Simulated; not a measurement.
# Nb2WCl3: what a guessed cell relaxes into, part 2 of 4

Aim: relax a trial structure of Nb2WCl3 and see where it ends.

DFT PBE, scalar-relativistic, plane waves, PAW. Earlier steps stand in the parts before.

### Step 3. Rough relaxation on the coarse mesh

The input, input.yaml:

```yaml
crystal:
  lattice:
    - [3.73314478, 0.0, 0.0]
    - [-1.86657239, 3.23299822, 0.0]
    - [0.0, 0.0, 9.22082289]
  atoms:
    - { symbol: Nb, position: [0.33333333, 0.66666667, 0.3265533] }
    - { symbol: Nb, position: [0.66666667, 0.33333333, 0.6734467] }
    - { symbol: W, position: [0.0, 0.0, 0.0] }
    - { symbol: Cl, position: [0.33333333, 0.66666667, 0.84689341] }
    - { symbol: Cl, position: [0.66666667, 0.33333333, 0.15310659] }
    - { symbol: Cl, position: [0.0, 0.0, 0.5] }
basis:
  ecutwfc: 420
kpoints:
  mp_grid: { grid: [6, 6, 2] }
hamiltonian:
  xc: pbe
scf:
  occupations: { method: gaussian, width: 0.1 }
  lower_state_search: "off"
output:
  forces: true
  stress: true
  eigenvalues: true
  populations: true
magnetization:
  spin_polarized: true
relax:
  adjacent_minimum: "off"
  f_tol: 0.04
  max_steps: 70
  cell: { stress_tol: 0.4 }
```

Launch:

```sh
dft run input.yaml --threads 1 --pin off --max-ram 2560MiB --backend cpu --events-out ev --progress --plain --runs-dir out
```

The program printed:

```text
Warning: RAYON_NUM_THREADS=1 ignored (pool sized by the plan → 1); use --threads N
band count auto-derived: 42 (N_el = 61.0; filled up to band 31; 37 by the electrons, moments and atoms)
Engine: dft, aarch64-unknown-linux-gnu
Pseudopotentials: kind: paw
Pseudopotential: Nb, paw, valence charge 13, recommended cutoff 420 eV (normal), Nb.paw
Pseudopotential: W, paw, valence charge 14, recommended cutoff 420 eV (normal), W.paw
Pseudopotential: Cl, paw, valence charge 7, recommended cutoff 420 eV (normal), Cl.paw
Functional definition: PBE
  parameter kappa = 0.804
  parameter beta = 0.06672455060314922
  exchange = pbe_x(kappa = kappa, mu = beta*pi^2/3)
  correlation = pbe_c(beta = beta)
Crystal: 6 atoms, lattice volume = 111.288 Å³
Basis set: ecut = 420 eV, 2215 PW (Γ), exchange–correlation on 50×50×128 points (8 copies of the dense FFT grid, shifted against one another)
Bands: 42, of which v1, the nominal top of the filled ones, is band 31 counted from 1 (30 counted from 0)
Symmetry: 12 space group operations
Space group: P-3m1 (ITA 164), of the structure as read, at distance tolerance 4.8e-5 Å
k-points: 14 of 72
Non-local potential: Nb, projectors of the file, l = 0: 3, l = 1: 2, l = 2: 2, l = 3: 1
Non-local potential: W, projectors of the file, l = 0: 3, l = 1: 2, l = 2: 2, l = 3: 1
Non-local potential: Cl, projectors of the file, l = 0: 2, l = 1: 2, l = 2: 2
PAW form: soft (Blöchl's): semilocal exchange-correlation on the pseudo side does not see the compensation charge
PAW one-centre angular grid: Nb, 590 points (default); XC on 64 Gauss nodes
PAW one-centre angular grid: W, 590 points (default); XC on 64 Gauss nodes
PAW one-centre angular grid: Cl, 110 points (default); XC on 64 Gauss nodes
Initial density: superposition of atomic densities (chi_scale 0.1, normalization cell, long waves 5 % of neutral atoms (reshape's long-wave potential 1.05 eV rms, cloud 2.66 Å wide))
Initial wavefunctions: pseudopotential atomic-orbital guess
Functional: x = pbe(κ = 0.804, μ = 0.2195149727645171), c = pbe(β = 0.06672455060314922)
SCF iter   1: F=—  HF=-22736.548405 eV  |F-HF|=—  |Δ(HF+E_count)|=         —  Δρ=9.19e-2 (↑9.19e-2 ↓9.19e-2)  dr2=2.65e2  dr2_m=0.00e0  M=0.000 μB ∫|m|=0.000 μB  β_m=0.30  ethr=3.10e-3  ⟨swp⟩=5.9  Hψ=2470  notcnv=0  defer=1
preconditioner: auto → Kerker (q_TF=auto, 2.468 Å⁻¹)  [metal: Δε(μ)=0.054 eV  Ē_g=8.403 eV  σ=0.100 eV  W_gap=0.28  n_scr=36 (ndim 8)  ℏωp=21.4 eV  f_vac=0.000  D(μ)=9.77/eV (n_scr^D=136)]
spin=Collinear: Kerker preconditioning applied to the charge; magnetization (m = ρ↑ − ρ↓) channel mixes plain (no charge-response kernel on spin).
SCF iter   2: F=—  HF=-22722.754120 eV  |F-HF|=—  |Δ(HF+E_count)|=    1.38e1  Δρ=2.41e-2 (↑2.41e-2 ↓2.41e-2)  dr2=2.16e1  dr2_m=0.00e0  M=0.000 μB ∫|m|=0.000 μB  β_m=0.32  ethr=3.10e-3  ⟨swp⟩=3.1  Hψ=1307  notcnv=0  defer=42
SCF iter   3: F=—  HF=-22721.607864 eV  |F-HF|=—  |Δ(HF+E_count)|=    1.15e0  Δρ=1.89e-2 (↑1.89e-2 ↓1.89e-2)  dr2=4.42e0  dr2_m=0.00e0  M=0.000 μB ∫|m|=0.000 μB  β_m=0.66  ethr=3.10e-3  ⟨swp⟩=2.5  Hψ=898  notcnv=0  defer=31
SCF iter   4: F=—  HF=-22721.834239 eV  |F-HF|=—  |Δ(HF+E_count)|=   2.26e-1  Δρ=3.28e-2 (↑3.28e-2 ↓3.28e-2)  dr2=3.62e1  dr2_m=0.00e0  M=0.000 μB ∫|m|=0.000 μB  β_m=0.52  ethr=3.10e-3  ⟨swp⟩=3.1  Hψ=1261  notcnv=0  defer=29  recentre
SCF iter   5: F=—  HF=-22720.797730 eV  |F-HF|=—  |Δ(HF+E_count)|=    1.04e0  Δρ=1.16e-2 (↑1.16e-2 ↓1.16e-2)  dr2=4.87e0  dr2_m=0.00e0  M=0.000 μB ∫|m|=0.000 μB  β_m=0.72  ethr=3.10e-3  ⟨swp⟩=2.1  Hψ=801  notcnv=0  defer=28
SCF iter   6: F=—  HF=-22720.729602 eV  |F-HF|=—  |Δ(HF+E_count)|=   6.81e-2  Δρ=1.08e-2 (↑1.08e-2 ↓1.08e-2)  dr2=2.37e0  dr2_m=0.00e0  M=0.000 μB ∫|m|=0.000 μB  β_m=0.66  ethr=3.10e-3  ⟨swp⟩=2.0  Hψ=732  notcnv=0  defer=28
SCF iter   7: F=—  HF=-22713.653527 eV  |F-HF|=—  |Δ(HF+E_count)|=    7.08e0  Δρ=8.57e-2 (↑8.57e-2 ↓7.31e-2)  dr2=1.46e0  dr2_m=6.37e0  M=11.084 μB ∫|m|=11.084 μB  ethr=3.10e-3  ⟨swp⟩=1.0  Hψ=689  notcnv=0  defer=28
Mixer restart at iter 7: flushing history
SCF iter   8: F=—  HF=-22719.910277 eV  |F-HF|=—  |Δ(HF+E_count)|=         —  Δρ=2.12e-2 (↑1.34e-2 ↓2.12e-2)  dr2=8.39e-1  dr2_m=2.37e-1  M=8.588 μB ∫|m|=8.589 μB  β_m=0.66  ethr=2.39e-3  ⟨swp⟩=4.0  Hψ=2557  notcnv=0  defer=57
SCF iter   9: F=—  HF=-22720.086576 eV  |F-HF|=—  |Δ(HF+E_count)|=   1.76e-1  Δρ=2.05e-2 (↑2.05e-2 ↓1.74e-2)  dr2=1.45e0  dr2_m=3.04e-1  M=7.077 μB ∫|m|=7.083 μB  β_m=0.78  ethr=1.37e-3  ⟨swp⟩=2.4  Hψ=1693  notcnv=0  defer=115
SCF iter  10: F=—  HF=-22720.430933 eV  |F-HF|=—  |Δ(HF+E_count)|=   3.44e-1  Δρ=1.97e-2 (↑1.97e-2 ↓1.29e-2)  dr2=3.34e0  dr2_m=1.41e-1  M=6.086 μB ∫|m|=6.095 μB  β_m=0.55  ethr=1.37e-3  ⟨swp⟩=2.5  Hψ=1682  notcnv=0  defer=106
SCF iter  11: F=—  HF=-22720.527272 eV  |F-HF|=—  |Δ(HF+E_count)|=   9.63e-2  Δρ=7.51e-3 (↑7.51e-3 ↓5.53e-3)  dr2=1.61e-1  dr2_m=3.54e-2  M=5.069 μB ∫|m|=5.082 μB  β_m=0.66  ethr=1.37e-3  ⟨swp⟩=2.1  Hψ=1670  notcnv=0  defer=110
SCF iter  12: F=—  HF=-22720.586102 eV  |F-HF|=—  |Δ(HF+E_count)|=   5.88e-2  Δρ=2.96e-3 (↑2.96e-3 ↓2.71e-3)  dr2=2.87e-3  dr2_m=7.63e-3  M=4.507 μB ∫|m|=4.516 μB  β_m=0.82  ethr=2.65e-4  ⟨swp⟩=1.6  Hψ=1264  notcnv=0  defer=105
SCF iter  13: F=—  HF=-22720.605405 eV  |F-HF|=—  |Δ(HF+E_count)|=   1.93e-2  Δρ=2.13e-3 (↑2.13e-3 ↓1.78e-3)  dr2=1.00e-3  dr2_m=3.71e-3  M=4.141 μB ∫|m|=4.148 μB  β_m=0.91  ethr=4.70e-6  ⟨swp⟩=2.0  Hψ=1951  notcnv=0  defer=105
SCF iter  14: F=—  HF=-22720.620496 eV  |F-HF|=—  |Δ(HF+E_count)|=   1.51e-2  Δρ=1.71e-3 (↑1.54e-3 ↓1.71e-3)  dr2=3.03e-3  dr2_m=2.49e-3  M=3.569 μB ∫|m|=3.575 μB  β_m=0.50  ethr=1.64e-6  ⟨swp⟩=2.5  Hψ=2078  notcnv=0  defer=105
SCF iter  15: F=—  HF=-22720.633473 eV  |F-HF|=—  |Δ(HF+E_count)|=   1.30e-2  Δρ=1.93e-3 (↑1.82e-3 ↓1.93e-3)  dr2=1.09e-3  dr2_m=3.45e-3  M=2.952 μB ∫|m|=2.960 μB  β_m=0.23  ethr=1.64e-6  ⟨swp⟩=2.1  Hψ=2201  notcnv=0  defer=78
SCF iter  16: F=—  HF=-22720.646263 eV  |F-HF|=—  |Δ(HF+E_count)|=   1.28e-2  Δρ=2.10e-3 (↑1.85e-3 ↓2.10e-3)  dr2=1.45e-3  dr2_m=3.78e-3  M=2.409 μB ∫|m|=2.419 μB  β_m=0.99  ethr=1.64e-6  ⟨swp⟩=2.0  Hψ=2071  notcnv=0  defer=68
SCF iter  17: F=—  HF=-22720.655108 eV  |F-HF|=—  |Δ(HF+E_count)|=   8.85e-3  Δρ=1.93e-3 (↑1.81e-3 ↓1.93e-3)  dr2=1.31e-3  dr2_m=3.29e-3  M=2.088 μB ∫|m|=2.098 μB  β_m=0.99  ethr=1.64e-6  ⟨swp⟩=2.1  Hψ=2029  notcnv=0  defer=68
SCF iter  18: F=—  HF=-22720.665219 eV  |F-HF|=—  |Δ(HF+E_count)|=   1.01e-2  Δρ=1.57e-3 (↑1.57e-3 ↓1.50e-3)  dr2=5.42e-3  dr2_m=2.16e-3  M=1.652 μB ∫|m|=1.663 μB  β_m=0.31  ethr=1.64e-6  ⟨swp⟩=2.1  Hψ=2052  notcnv=0  defer=65
SCF iter  19: F=—  HF=-22720.672147 eV  |F-HF|=—  |Δ(HF+E_count)|=   6.93e-3  Δρ=1.12e-3 (↑1.12e-3 ↓1.09e-3)  dr2=7.56e-4  dr2_m=1.05e-3  M=1.310 μB ∫|m|=1.321 μB  β_m=0.31  ethr=1.64e-6  ⟨swp⟩=2.2  Hψ=1991  notcnv=0  defer=65
SCF iter  20: F=—  HF=-22720.676839 eV  |F-HF|=—  |Δ(HF+E_count)|=   4.69e-3  Δρ=1.12e-3 (↑7.09e-4 ↓1.12e-3)  dr2=2.85e-3  dr2_m=5.47e-4  M=0.833 μB ∫|m|=1.179 μB  β_m=0.37  ethr=1.24e-6  ⟨swp⟩=2.4  Hψ=2072  notcnv=0  defer=67
SCF iter  21: F=—  HF=-22720.662872 eV  |F-HF|=—  |Δ(HF+E_count)|=   1.40e-2  Δρ=3.29e-3 (↑3.29e-3 ↓2.70e-3)  dr2=3.92e-2  dr2_m=6.29e-3  M=-0.075 μB ∫|m|=1.799 μB  β_m=0.20  ethr=1.24e-6  ⟨swp⟩=3.0  Hψ=2479  notcnv=0  defer=61  recentre
SCF iter  22: F=—  HF=-22720.672978 eV  |F-HF|=—  |Δ(HF+E_count)|=   1.01e-2  Δρ=2.01e-3 (↑2.01e-3 ↓1.93e-3)  dr2=1.56e-2  dr2_m=2.68e-3  M=0.329 μB ∫|m|=1.521 μB  β_m=0.62  ethr=1.24e-6  ⟨swp⟩=2.1  Hψ=2177  notcnv=0  defer=56
SCF iter  23: F=—  HF=-22720.661880 eV  |F-HF|=—  |Δ(HF+E_count)|=   1.11e-2  Δρ=3.25e-3 (↑3.25e-3 ↓2.71e-3)  dr2=4.24e-2  dr2_m=6.18e-3  M=-0.097 μB ∫|m|=1.852 μB  β_m=0.81  ethr=1.24e-6  ⟨swp⟩=2.3  Hψ=2029  notcnv=0  defer=56  recentre
SCF iter  24: F=—  HF=-22720.677519 eV  |F-HF|=—  |Δ(HF+E_count)|=   1.56e-2  Δρ=1.11e-3 (↑1.11e-3 ↓9.26e-4)  dr2=2.88e-3  dr2_m=4.84e-4  M=0.772 μB ∫|m|=1.353 μB  β_m=0.90  ethr=1.24e-6  ⟨swp⟩=3.0  Hψ=2465  notcnv=0  defer=56
SCF iter  25: F=—  HF=-22720.675830 eV  |F-HF|=—  |Δ(HF+E_count)|=   1.69e-3  Δρ=1.41e-3 (↑1.41e-3 ↓1.01e-3)  dr2=6.85e-3  dr2_m=7.16e-4  M=1.094 μB ∫|m|=1.233 μB  β_m=0.95  ethr=1.24e-6  ⟨swp⟩=2.0  Hψ=2104  notcnv=0  defer=56
SCF iter  26: F=—  HF=-22720.677973 eV  |F-HF|=—  |Δ(HF+E_count)|=   2.14e-3  Δρ=8.00e-4 (↑8.00e-4 ↓7.17e-4)  dr2=2.37e-3  dr2_m=2.10e-4  M=0.854 μB ∫|m|=1.354 μB  β_m=0.98  ethr=1.24e-6  ⟨swp⟩=2.0  Hψ=2008  notcnv=0  defer=56
SCF iter  27: F=—  HF=-22720.678464 eV  |F-HF|=—  |Δ(HF+E_count)|=   4.91e-4  Δρ=2.89e-4 (↑2.43e-4 ↓2.89e-4)  dr2=3.07e-4  dr2_m=2.19e-5  M=0.723 μB ∫|m|=1.412 μB  β_m=0.99  ethr=1.24e-6  ⟨swp⟩=2.0  Hψ=1719  notcnv=0  defer=56
SCF iter  28: F=—  HF=-22720.678490 eV  |F-HF|=—  |Δ(HF+E_count)|=   2.55e-5  Δρ=6.13e-5 (↑6.13e-5 ↓4.14e-5)  dr2=5.27e-6  dr2_m=2.19e-6  M=0.681 μB ∫|m|=1.415 μB  β_m=0.99  ethr=5.04e-7  ⟨swp⟩=2.0  Hψ=1698  notcnv=0  defer=56
SCF iter  29: F=—  HF=-22720.678494 eV  |F-HF|=—  |Δ(HF+E_count)|=   4.28e-6  Δρ=3.67e-5 (↑3.67e-5 ↓3.43e-5)  dr2=5.81e-6  dr2_m=4.86e-7  M=0.694 μB ∫|m|=1.408 μB  β_m=1.00  ethr=8.63e-9  ⟨swp⟩=2.0  Hψ=2022  notcnv=0  defer=56
SCF iter  30: F=—  HF=-22720.678494 eV  |F-HF|=—  |Δ(HF+E_count)|=   2.82e-7  Δρ=3.27e-5 (↑3.27e-5 ↓2.95e-5)  dr2=1.97e-6  dr2_m=3.46e-7  M=0.690 μB ∫|m|=1.405 μB  β_m=1.00  ethr=8.63e-9  ⟨swp⟩=2.1  Hψ=1971  notcnv=0  defer=56
SCF iter  31: F=—  HF=-22720.678495 eV  |F-HF|=—  |Δ(HF+E_count)|=   4.07e-7  Δρ=1.03e-5 (↑1.03e-5 ↓7.59e-6)  dr2=1.39e-7  dr2_m=3.16e-8  M=0.691 μB ∫|m|=1.407 μB  β_m=1.00  ethr=3.22e-9  ⟨swp⟩=2.4  Hψ=1802  notcnv=0  defer=56
iter 32 did not close the SCF: its close was put off for a magnetic moment that had not settled (scf_convergence_deferred on its scf_iter line)
SCF iter  32: F=-22720.678495 eV  HF=-22720.678495 eV  |F-HF|=4.61e-9  |Δ(HF+E_count)|=   5.63e-8  Δρ=1.87e-6 (↑1.87e-6 ↓1.53e-6)  dr2=9.51e-9  dr2_m=1.46e-9  M=0.692 μB ∫|m|=1.407 μB  β_m=1.00  ethr=1.64e-10  ⟨swp⟩=10.3  Hψ=4456  notcnv=0
iter 33 did not close the SCF: its close was put off until two iterations running show no level that it waits for move by more than its bar (scf_convergence_deferred on its scf_iter line)
SCF iter  33: F=-22720.678495 eV  HF=-22720.678495 eV  |F-HF|=2.96e-9  |Δ(HF+E_count)|=   2.53e-9  Δρ=6.89e-7 (↑3.95e-7 ↓6.89e-7)  dr2=3.34e-9  dr2_m=1.95e-10  M=0.692 μB ∫|m|=1.407 μB  β_m=1.00  ethr=1.56e-11  ⟨swp⟩=1.0  Hψ=3202  notcnv=0
SCF iter  34: F=-22720.678495 eV  HF=-22720.678495 eV  |F-HF|=3.02e-10  |Δ(HF+E_count)|=  5.60e-10  Δρ=2.91e-7 (↑1.61e-7 ↓2.91e-7)  dr2=3.59e-10  dr2_m=3.96e-11  M=0.692 μB ∫|m|=1.407 μB  ethr=5.48e-12  ⟨swp⟩=1.2  Hψ=2526  notcnv=0
SCF 1 converged in 34 iterations: F = -22720.678495 eV  dr2 = 3.59e-10
relax step   1: F+E_penalty+E_count = -22720.67849466 eV  Δ(F+E_penalty+E_count) = +0.000e0 eV  max|allowed force component| = 5.806e-1 eV/Å  Δτ_max = 0.0000 Å  P = -9.302 GPa  Ω = 111.288 Å³  (34 SCF iters, dr2 threshold 1.00e-7 eV, accepted)
[... from here on, the SCF cycles and remarks between the steps are left out, and one step in 2 is shown ...]
relax step   2: F+E_penalty+E_count = -22721.23026876 eV  Δ(F+E_penalty+E_count) = -5.518e-1 eV  max|allowed force component| = 8.219e-1 eV/Å  Δτ_max = 0.0557 Å  P = -1.011 GPa  Ω = 100.457 Å³  energy of the carried Pulay correction = +1.036e-3 eV  (13 SCF iters, dr2 threshold 6.00e-7 eV, accepted)
relax step   4: F+E_penalty+E_count = -22721.85690929 eV  Δ(F+E_penalty+E_count) = -3.229e-1 eV  max|allowed force component| = 3.974e-1 eV/Å  Δτ_max = 0.0680 Å  P = +4.643 GPa  Ω = 97.125 Å³  energy of the carried Pulay correction = +1.377e-3 eV  (8 SCF iters, dr2 threshold 6.00e-7 eV, accepted)
relax step   6: F+E_penalty+E_count = -22722.32450868 eV  Δ(F+E_penalty+E_count) = -1.700e-1 eV  max|allowed force component| = 5.658e-1 eV/Å  Δτ_max = 0.0449 Å  P = +0.510 GPa  Ω = 98.428 Å³  energy of the carried Pulay correction = +1.242e-3 eV  (7 SCF iters, dr2 threshold 6.00e-7 eV, accepted)
relax step   8: F+E_penalty+E_count = -22722.99169703 eV  Δ(F+E_penalty+E_count) = -4.888e-1 eV  max|allowed force component| = 6.186e-1 eV/Å  Δτ_max = 0.1391 Å  P = +3.247 GPa  Ω = 94.975 Å³  energy of the carried Pulay correction = +1.602e-3 eV  (8 SCF iters, dr2 threshold 6.00e-7 eV, accepted)
relax step  10: F+E_penalty+E_count = -22723.33398077 eV  Δ(F+E_penalty+E_count) = -8.532e-2 eV  max|allowed force component| = 1.511e-1 eV/Å  Δτ_max = 0.0629 Å  P = +0.720 GPa  Ω = 94.993 Å³  energy of the carried Pulay correction = +1.600e-3 eV  (7 SCF iters, dr2 threshold 6.00e-7 eV, accepted)
relax step  12: F+E_penalty+E_count = -22723.35900230 eV  Δ(F+E_penalty+E_count) = -7.417e-3 eV  max|allowed force component| = 1.418e-1 eV/Å  Δτ_max = 0.0695 Å  P = -0.249 GPa  Ω = 95.639 Å³  energy of the carried Pulay correction = +1.532e-3 eV  (9 SCF iters, dr2 threshold 6.00e-7 eV, accepted)
relax step  14: F+E_penalty+E_count = -22723.41137133 eV  Δ(F+E_penalty+E_count) = -4.718e-2 eV  max|allowed force component| = 9.213e-3 eV/Å  Δτ_max = 0.0000 Å  P = +0.802 GPa  Ω = 95.595 Å³  stress off target by 1.30e0 GPa  SCF on the basis re-selected at this cell (its energy is not comparable with the rows above)  (7 SCF iters)
relax step  16: F+E_penalty+E_count = -22723.41839171 eV  Δ(F+E_penalty+E_count) = -9.193e-5 eV  max|allowed force component| = 3.645e-2 eV/Å  Δτ_max = 0.0000 Å  P = +0.159 GPa  Ω = 96.319 Å³  stress off target by 2.25e-1 GPa  SCF on the basis re-selected at this cell (its energy is not comparable with the rows above)  (4 SCF iters)
[... 1 line left out ...]
SCF converged after 4 iterations
Magnetization: 0.0000 μB (30.5000 up, 30.5000 down)
Absolute magnetization: 0.0000 μB (∫|ρ↑−ρ↓|, with the PAW one-centre terms)
Spin contamination: 0.0000 ħ² per cell (⟨S²⟩ above its minimum at these occupations)
Per-site moments (μB) at R_I (Å): [(-1.8052671706396982e-9, 1.0325264847782822), (-1.8052671539711932e-9, 1.032526484778282), (2.0139232973294852e-8, 1.128949961381941), (7.394165492984735e-9, 1.0325264847782822), (7.394165460956308e-9, 1.032526484778282), (2.5073223788636625e-10, 1.128949961381941)]
Free energy (F): -22723.418392 eV
Harris-Foulkes:  -22723.418392 eV  (|F-HF|=2.21e-9)
Internal energy: -22723.392452 eV  (E = F + TS)
E sigma→0 (E₀):  -22723.405422 eV
Entropy (-TS):   -0.025940 eV (-4.323 meV/atom)
Fermi energy:    16.604925 eV
--- Per-component energies (eV) ---
  E_band       = -227.396984
  E_kinetic    = 1730.661000
  E_local      = -2721.474329  (includes V_loc(G=0)·N_el)
  E_nonlocal   = 334.320362
  E_hartree    = 896.027054
  E_xc         = -938.573824
  E_vxc        = -1030.661844  (∫ρ·V_xc dr)
  E_paw        = -16688.723439  (= ΣΔE_a)
  E_vpaw       = -332.296021  (= ΣTr[D̂ρ^β])
  E_aug_tail   = 0.000230  (compensation charges beyond the density's cutoff)
  E_ewald      = -5335.629506
  E_smearing   = -0.025940  (= −TS)
  E_closure    = 0.000000  (closes the sum)
  Σ components = -22723.418392   (vs F -22723.418392, Δ=0.00e0)
--- Forces (eV/Å), atoms counted from 1 ---
  atom   1  Nb     0.00000000     0.00000000     0.03645265
  atom   2  Nb    -0.00000000    -0.00000000    -0.03645265
  atom   3  W     -0.00000000     0.00000000     0.00000000
  atom   4  Cl     0.00000000     0.00000000    -0.01269749
  atom   5  Cl     0.00000000    -0.00000000     0.01269749
  atom   6  Cl     0.00000000    -0.00000000     0.00000000
  max |Σ_I F_I| component: 2.78e-17 eV/Å
--- Stress (GPa, compression-positive) ---
        0.225095      -0.000000       0.000000
       -0.000000       0.225095       0.000000
        0.000000       0.000000       0.027473
  P = ⅓ Tr σ = 0.1592 GPa (1.592 kbar)
--- Band table (eV; the first three rows and the last of 28) ---
[... 4 lines left out ...]
--- Relaxed structure (14 steps of the walk, 14 accepted, 2 SCFs on fresh bases) ---
  F+E_penalty+E_count = -22723.41839171 eV   max|allowed force component| = 3.645e-2 eV/Å   (the final SCF, on the basis selected at the relaxed cell)
  cell:  # Å, volume = 96.3191 Å³
    - [4.507653026307764, 3.985970300040233e-34, -9.51936036683197e-17]
    - [-2.253826513153882, 3.9037420322283283, 4.7596801834159853e-17]
    - [-2.351270606423019e-16, -2.0367462077061175e-32, 5.473696782457895]
  atoms:
    - { symbol: Nb, position: [0.3333333333333332, 0.6666666666666665, 0.27453985307870926] }
    - { symbol: Nb, position: [0.6666666666666665, 0.33333333333333326, 0.7254601469212908] }
    - { symbol: W, position: [-5.171837832685701e-35, -1.0486981261929036e-34, 2.508414555000462e-19] }
    - { symbol: Cl, position: [0.33333333333333326, 0.6666666666666665, 0.8172447912522433] }
    - { symbol: Cl, position: [0.6666666666666665, 0.33333333333333326, 0.18275520874775666] }
    - { symbol: Cl, position: [3.0814879110195774e-33, -6.621070418034478e-34, 0.5] }
--- Löwdin populations: 6 sites ---
  site symbol       q [e]    m [muB]
     0     Nb     12.9332     0.0000
     1     Nb     12.9332     0.0000
     2      W     13.7731     0.0000
     3     Cl      6.8561     0.0000
     4     Cl      6.8561     0.0000
     5     Cl      7.0106     0.0000
  spilling = 0.010454 (of n_electrons = 61.000000)
```

Run time: 4.5 min. Hardware: 1 thread of Arm Neoverse N1, shared host; peak memory 0.46 GiB.

The steps of the relaxation:

| step | E - E(step 1) (eV/cell) | largest force component (eV/Å) | pressure (GPa) | volume (Å³) |
| --- | --- | --- | --- | --- |
| 1 | 0.0000 | 0.5806 | -9.30 | 111.29 |
| 2 | -0.5518 | 0.8219 | -1.01 | 100.46 |
| 3 | -0.8555 | 0.4581 | 5.21 | 96.47 |
| 4 | -1.1784 | 0.3974 | 4.64 | 97.12 |
| 5 | -1.4760 | 0.4958 | 0.79 | 99.46 |
| 6 | -1.6460 | 0.5658 | 0.51 | 98.43 |
| 7 | -1.8244 | 0.7305 | 2.32 | 96.13 |
| 8 | -2.3132 | 0.6186 | 3.25 | 94.97 |
| 9 | -2.5702 | 0.5940 | 5.53 | 92.99 |
| 10 | -2.6555 | 0.1511 | 0.72 | 94.99 |
| 11 | -2.6731 | 0.0334 | 0.78 | 95.11 |
| 12 | -2.6805 | 0.1418 | -0.25 | 95.64 |
| 13 | -2.6857 | 0.0099 | -0.01 | 95.60 |
| 14 | -2.7329 | 0.0092 | 0.80 | 95.60 |
| 15 | -2.7398 | 0.0366 | 0.16 | 96.32 |
| 16 | -2.7399 | 0.0365 | 0.16 | 96.32 |

Step 1 is the start. Steps 14, 16 each repeat the geometry before them on a plane-wave basis chosen anew, so the energy can jump there without any move.

|  | before | after | change |
| --- | --- | --- | --- |
| a (Å) | 3.733 | 4.508 | +20.7 % |
| b (Å) | 3.733 | 4.508 | +20.7 % |
| c (Å) | 9.221 | 5.474 | -40.6 % |
| volume (Å³/atom) | 18.55 | 16.05 | -13.5 % |
| shortest distance (Å) | 2.577 | 2.503 | -2.9 % |
| space group (0.01 Å) | P-3m1 | P-3m1 | same |

Forces and stress were held to the start's 12 operations: a distortion of lower symmetry was not tested.

By site:

| atom | Löwdin electrons |
| --- | --- |
| Nb1 | 12.93 |
| Nb2 | 12.93 |
| W3 | 13.77 |
| Cl4 | 6.86 |
| Cl5 | 6.86 |
| Cl6 | 7.01 |

The Löwdin counts miss 0.64 of the 61 electrons, which the atomic orbitals do not span, so they are no charges.

(Part 2 of 4 ends here.)
